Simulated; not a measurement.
# Na2CS3: one candidate structure, part 4 of 4

Aim: relax Na2CS3 from this start, ScCo3B2 type (P6/mmm, No. 191), and see where it ends.

DFT PBE, scalar-relativistic, plane waves, PAW. Earlier steps stand in the parts before.

**7. Changed: dispersion d4, scf.algorithm density_mixing**

input.yaml reads:

```yaml
crystal:
  lattice:
    - [5.1144116246, 0.0, 0.0]
    - [-2.5572058123, 4.4292103923, 0.0]
    - [0.0, 0.0, 5.0461578378]
  atoms:
    - { symbol: Na, position: [0.3333333333, 0.6666666667, 0.0] }
    - { symbol: Na, position: [0.6666666667, 0.3333333333, 0.0] }
    - { symbol: C, position: [0.0, 0.0, 0.0], spin: 2.26 }
    - { symbol: S, position: [0.5, 0.0, 0.5] }
    - { symbol: S, position: [0.5, 0.5, 0.5] }
    - { symbol: S, position: [0.0, 0.5, 0.5] }
basis:
  ecutwfc: 420
kpoints:
  mp_grid: { grid: [12, 12, 8] }
hamiltonian:
  xc: pbe
  dispersion: d4
scf:
  occupations: { method: gaussian, width: 0.1 }
  algorithm: density_mixing
output:
  forces: true
  eigenvalues: true
  stress: true
magnetization:
  spin_polarized: true
```

Launch:

```
$ dft run input.yaml --threads 1 --pin off --max-ram 2560MiB --backend cpu --events-out ev --progress --plain --runs-dir out
```

What it wrote:

```text
Warning: RAYON_NUM_THREADS=1 ignored (pool sized by the plan → 1); use --threads N
Engine: dft, aarch64-unknown-linux-gnu
Pseudopotentials: kind: paw
Pseudopotential: Na, paw, valence charge 9, recommended cutoff 420 eV (normal), Na.paw
Pseudopotential: C, paw, valence charge 4, recommended cutoff 420 eV (normal), C.paw
Pseudopotential: S, paw, valence charge 6, recommended cutoff 420 eV (normal), S.paw
Functional definition: PBE
  parameter kappa = 0.804
  parameter beta = 0.06672455060314922
  exchange = pbe_x(kappa = kappa, mu = beta*pi^2/3)
  correlation = pbe_c(beta = beta)
Crystal: 6 atoms, lattice volume = 114.310 Å³
Basis set: ecut = 420 eV, 2195 PW (Γ), exchange–correlation on 72×72×72 points (8 copies of the dense FFT grid, shifted against one another)
Bands: 28, of which v1, the nominal top of the filled ones, is band 20 counted from 1 (19 counted from 0)
Symmetry: 24 space group operations
Space group: P6/mmm (ITA 191), of the structure as read, at distance tolerance 4.9e-5 Å
Magnetic group: BNS 191.233 (UNI 1463), of the structure as read, at distance tolerance 4.9e-5 Å
k-points: 95 of 1152
Non-local potential: Na, projectors of the file, l = 0: 3, l = 1: 2, l = 2: 1
Non-local potential: C, projectors of the file, l = 0: 2, l = 1: 2, l = 2: 1
Non-local potential: S, projectors of the file, l = 0: 2, l = 1: 2, l = 2: 2
PAW form: soft (Blöchl's): semilocal exchange-correlation on the pseudo side does not see the compensation charge
PAW one-centre angular grid: Na, 110 points (default); XC on 64 Gauss nodes
PAW one-centre angular grid: C, 110 points (default); XC on 64 Gauss nodes
PAW one-centre angular grid: S, 110 points (default); XC on 64 Gauss nodes
Initial density: superposition of atomic densities (chi_scale 0.1, normalization cell, long waves kept (reshape's long-wave potential 0.03 eV rms))
Starting moments: Σ|m| = 2.26 μB on 1 of 6 sites
Initial wavefunctions: pseudopotential atomic-orbital guess
Functional: x = pbe(κ = 0.804, μ = 0.2195149727645171), c = pbe(β = 0.06672455060314922)
SCF iter   1: F=—  HF=-5928.847747 eV  |F-HF|=—  |Δ(HF+E_count)|=         —  Δρ=3.62e-2 (↑3.62e-2 ↓3.55e-2)  dr2=1.20e1  dr2_m=4.65e-2  M=2.500 μB ∫|m|=2.535 μB  β_m=1.00  ethr=3.10e-3  ⟨swp⟩=5.8  Hψ=25035  notcnv=0  defer=2
preconditioner: auto → Kerker (q_TF=auto, 2.290 Å⁻¹)  [metal: Δε(μ)=0.030 eV  Ē_g=9.073 eV  σ=0.100 eV  W_gap=0.17  n_scr=20 (ndim 8)  ℏωp=17.0 eV  f_vac=0.000  D(μ)=1.24/eV (n_scr^D=2)]
spin=Collinear: Kerker preconditioning applied to the charge; magnetization (m = ρ↑ − ρ↓) channel mixes plain (no charge-response kernel on spin).
SCF iter   2: F=—  HF=-5927.179846 eV  |F-HF|=—  |Δ(HF+E_count)|=    1.67e0  Δρ=2.37e-2 (↑2.37e-2 ↓2.02e-2)  dr2=4.82e0  dr2_m=1.91e-2  M=2.426 μB ∫|m|=2.451 μB  β_m=1.00  ethr=3.10e-3  ⟨swp⟩=2.6  Hψ=10780  notcnv=0  defer=455
spin-set hold released at iteration 2 (site moments show no strong build): the magnetisation degrees of freedom join the quasi-Newton model from the next iteration; the mixer history was kept
SCF iter   3: F=—  HF=-5926.305212 eV  |F-HF|=—  |Δ(HF+E_count)|=   8.75e-1  Δρ=1.97e-2 (↑1.97e-2 ↓8.50e-3)  dr2=1.23e0  dr2_m=7.96e-2  M=2.317 μB ∫|m|=2.321 μB  β_m=0.30  ethr=3.10e-3  ⟨swp⟩=2.7  Hψ=10053  notcnv=0  defer=452
SCF iter   4: F=—  HF=-5926.106648 eV  |F-HF|=—  |Δ(HF+E_count)|=   1.99e-1  Δρ=6.75e-3 (↑6.53e-3 ↓6.75e-3)  dr2=3.77e-1  dr2_m=1.67e-2  M=2.500 μB ∫|m|=2.531 μB  β_m=0.36  ethr=3.08e-3  ⟨swp⟩=2.2  Hψ=8898  notcnv=0  defer=451
SCF iter   5: F=—  HF=-5925.990304 eV  |F-HF|=—  |Δ(HF+E_count)|=   1.16e-1  Δρ=4.44e-3 (↑4.43e-3 ↓4.44e-3)  dr2=1.13e-1  dr2_m=1.06e-2  M=2.500 μB ∫|m|=2.520 μB  β_m=0.56  ethr=9.43e-4  ⟨swp⟩=2.5  Hψ=8041  notcnv=0  defer=463
SCF iter   6: F=—  HF=-5925.967452 eV  |F-HF|=—  |Δ(HF+E_count)|=   2.29e-2  Δρ=2.75e-3 (↑2.75e-3 ↓2.12e-3)  dr2=4.80e-2  dr2_m=7.78e-4  M=2.500 μB ∫|m|=2.507 μB  β_m=0.74  ethr=2.83e-4  ⟨swp⟩=2.1  Hψ=7978  notcnv=0  defer=463
SCF iter   7: F=—  HF=-5925.961849 eV  |F-HF|=—  |Δ(HF+E_count)|=   5.60e-3  Δρ=8.35e-4 (↑8.35e-4 ↓8.01e-4)  dr2=7.34e-3  dr2_m=6.02e-5  M=2.500 μB ∫|m|=2.510 μB  β_m=0.83  ethr=1.20e-4  ⟨swp⟩=1.4  Hψ=6560  notcnv=0  defer=439
SCF iter   8: F=—  HF=-5925.962436 eV  |F-HF|=—  |Δ(HF+E_count)|=   5.87e-4  Δρ=3.73e-4 (↑3.73e-4 ↓3.12e-4)  dr2=7.43e-4  dr2_m=1.19e-5  M=2.500 μB ∫|m|=2.512 μB  β_m=0.92  ethr=1.83e-5  ⟨swp⟩=2.3  Hψ=6748  notcnv=0  defer=438
SCF iter   9: F=—  HF=-5925.963006 eV  |F-HF|=—  |Δ(HF+E_count)|=   5.70e-4  Δρ=9.05e-5 (↑7.32e-5 ↓9.05e-5)  dr2=4.90e-5  dr2_m=2.11e-6  M=2.500 μB ∫|m|=2.512 μB  β_m=0.96  ethr=1.86e-6  ⟨swp⟩=2.0  Hψ=6681  notcnv=0  defer=438
SCF iter  10: F=—  HF=-5925.963105 eV  |F-HF|=—  |Δ(HF+E_count)|=   9.83e-5  Δρ=3.63e-5 (↑2.36e-5 ↓3.63e-5)  dr2=6.07e-6  dr2_m=4.82e-7  M=2.500 μB ∫|m|=2.512 μB  β_m=0.98  ethr=1.23e-7  ⟨swp⟩=2.0  Hψ=6511  notcnv=0  defer=440
SCF iter  11: F=—  HF=-5925.963108 eV  |F-HF|=—  |Δ(HF+E_count)|=   3.11e-6  Δρ=1.29e-5 (↑1.29e-5 ↓7.74e-6)  dr2=3.61e-7  dr2_m=3.97e-8  M=2.500 μB ∫|m|=2.511 μB  β_m=0.99  ethr=1.52e-8  ⟨swp⟩=2.0  Hψ=6501  notcnv=0  defer=440
SCF iter  12: F=-5925.963108 eV  HF=-5925.963108 eV  |F-HF|=9.51e-10  |Δ(HF+E_count)|=   1.75e-7  Δρ=2.52e-6 (↑2.52e-6 ↓1.81e-6)  dr2=2.66e-8  dr2_m=1.61e-9  M=2.500 μB ∫|m|=2.511 μB  ethr=2.50e-10  ⟨swp⟩=10.4  Hψ=26099  notcnv=0
WARN: dispersion: an atom stands within reach of a switch of its C6 between two reference coordination numbers of its element: through that C6 alone, e_disp changes by 0.025 eV or more while the distances to its neighbours run over a stretch of 0.05 Å that contains this geometry (sites counted from 0 in the run's list of atoms or, in a supercell that it derives, in that cell's: here a list of 6) — site 2 (C): coordination number 1.713 (about 1.39 to 2.03 with every neighbour 0.05 Å farther or nearer), switch near 1.413 between the references 1.908 (weight 0.96) and 0.919 (weight 0.03), e_disp changing by some 0.03 eV. This is how the published method behaves, and the energy and the forces stay consistent. Where you compare this geometry's total energy with another's, compare their components.e_disp too, and, where the geometries are yours to choose, keep both on one side of the switch, which a site's coordination number tells: a relaxation that ends in reach of it can search the other side under relax.adjacent_minimum: search, except where no move that the cell, the constraints and the symmetry allow carries the atom there
SCF 1 converged in 12 iterations: F = -5925.963108 eV  dr2 = 2.66e-8
SCF converged after 12 iterations
Magnetization: 2.5000 μB (21.2500 up, 18.7500 down)
Absolute magnetization: 2.5112 μB (∫|ρ↑−ρ↓|, with the PAW one-centre terms)
Spin contamination: 0.0448 ħ² per cell (⟨S²⟩ above its minimum at these occupations)
Per-site moments (μB) at R_I (Å): [(0.0363754300142474, 1.2058620634720054), (0.03637543001424738, 1.2058620634720054), (1.8986630809563387, 1.2180328578844306), (0.027217079889226493, 1.0548473975720778), (0.027217079889226406, 1.0548473975720778), (0.027217079889226527, 1.0548473975720778)]
Free energy (F): -5925.963108 eV
Harris-Foulkes:  -5925.963108 eV  (|F-HF|=9.51e-10)
Internal energy: -5925.950765 eV  (E = F + TS)
E sigma→0 (E₀):  -5925.956937 eV
Entropy (-TS):   -0.012343 eV (-2.057 meV/atom)
Fermi energy:    4.664846 eV
--- Per-component energies (eV) ---
  E_band       = -435.911327
  E_kinetic    = 635.021218
  E_local      = -3089.755324  (includes V_loc(G=0)·N_el)
  E_nonlocal   = 346.548711
  E_hartree    = 1093.678090
  E_xc         = -412.866241
  E_vxc        = -415.936908  (∫ρ·V_xc dr)
  E_paw        = -2424.489128  (= ΣΔE_a)
  E_vpaw       = -99.146202  (= ΣTr[D̂ρ^β])
  E_aug_tail   = -0.000086  (compensation charges beyond the density's cutoff)
  E_ewald      = -2073.080919
  E_disp       = -1.007087  (pairwise vdW)
  E_smearing   = -0.012343  (= −TS)
  E_closure    = -0.000000  (closes the sum)
  Σ components = -5925.963108   (vs F -5925.963108, Δ=0.00e0)
--- Forces (eV/Å), atoms counted from 1 ---
  atom   1  Na     0.00000000     0.00000000     0.00000000
  atom   2  Na     0.00000000    -0.00000000     0.00000000
  atom   3  C      0.00000000     0.00000000     0.00000000
  atom   4  S      0.00000000     0.00000000     0.00000000
  atom   5  S      0.00000000     0.00000000     0.00000000
  atom   6  S     -0.00000000    -0.00000000     0.00000000
  max |Σ_I F_I| component: 1.16e-18 eV/Å
--- Stress (GPa, compression-positive) ---
       -1.166900       0.000000       0.000000
       -0.000000      -1.166900       0.000000
        0.000000       0.000000      -1.376985
  P = ⅓ Tr σ = -1.2369 GPa (-12.369 kbar)
--- Band table (eV; the first three rows and the last of 190) ---
  k-point 0 ↑: bands = ["-47.0904", "-47.0704", "-19.0782", "-19.0782", "-18.9867", "-18.9680", "-18.9680", "-18.9512", "-10.3302", "-6.0372", "-6.0372", "-4.5113", "-2.6161", "0.2882", "0.3240", "0.3240", "3.7647", "3.7647", "3.9015", "3.9015", "4.7619", "7.1931", "7.5258", "8.6868", "8.6868", "9.4427", "10.1280", "11.1789"]
  k-point 1 ↑: bands = ["-47.0904", "-47.0704", "-19.0781", "-19.0781", "-18.9877", "-18.9680", "-18.9680", "-18.9515", "-10.3189", "-6.0367", "-6.0367", "-4.5358", "-2.6078", "0.2848", "0.3411", "0.3411", "3.7289", "3.7289", "3.8481", "3.8481", "4.6265", "7.4874", "7.5272", "8.6821", "8.6821", "9.5688", "9.9835", "11.3917"]
  k-point 2 ↑: bands = ["-47.0904", "-47.0704", "-19.0779", "-19.0779", "-18.9902", "-18.9679", "-18.9679", "-18.9522", "-10.2911", "-6.0355", "-6.0355", "-4.5952", "-2.5876", "0.2799", "0.3840", "0.3840", "3.6456", "3.6456", "3.7211", "3.7211", "4.3530", "7.5304", "8.2528", "8.6718", "8.6718", "9.6762", "9.8756", "11.9876"]
  k-point 94 ↓: bands = ["-47.0669", "-47.0669", "-19.0777", "-19.0074", "-19.0074", "-18.9656", "-18.9656", "-18.9368", "-8.7840", "-8.7840", "-6.3551", "-1.6940", "0.9888", "0.9888", "1.1439", "1.1439", "1.7108", "3.5880", "5.1559", "5.1559", "5.8087", "6.6081", "6.6081", "6.9291", "11.9385", "11.9385", "12.6037", "12.6429"]
```

Run time: 43 s. Hardware: 1 thread of Arm Neoverse V1, shared host; peak memory 0.65 GiB.

```csv
run,ending,energy change,pressure (GPa),gap (eV),abs. moment (μB),force (eV/Å),cycles,time
step 6,converged,0,0.0,0.00,2.51,0.00,-,3.7 min
variant,converged,-167.8 meV/atom (offset of the dispersion model),-1.2,0.00,2.51,0.00,12,43 s
```

Changing the dispersion term and solver moves the energy by -167.8 meV/atom, and the pressure goes from 0.0 to -1.2 GPa. The dispersion term adds attraction between atoms and pulls the pressure down.

**8. Results**

The summary covers parts 1 to 4. Changes of volume or cell count from the first structure of part 1.

Formation energies count from the elements, computed with the same settings in runs not shown here.

```
                          quantity                                                                       value
                              cell  a = 5.114 Å, b = 5.114 Å, c = 5.046 Å, α = 90.00°, β = 90.00°, γ = 120.00°
                       space group                                                            P6/mmm (No. 191)
                            volume                                                               19.05 Å³/atom
                   gap on the mesh                                                                none (metal)
formation energy from the elements                                                              +0.834 eV/atom
                    largest moment                                                                     1.90 μB
```

**Reading.** The space group stayed P6/mmm, and from the first guess the volume went from 22.15 to 19.05 Å³/atom. The formation energy of +0.83 eV/atom is positive, so the elements lie lower than this structure; another structure of the compound can lie lower.
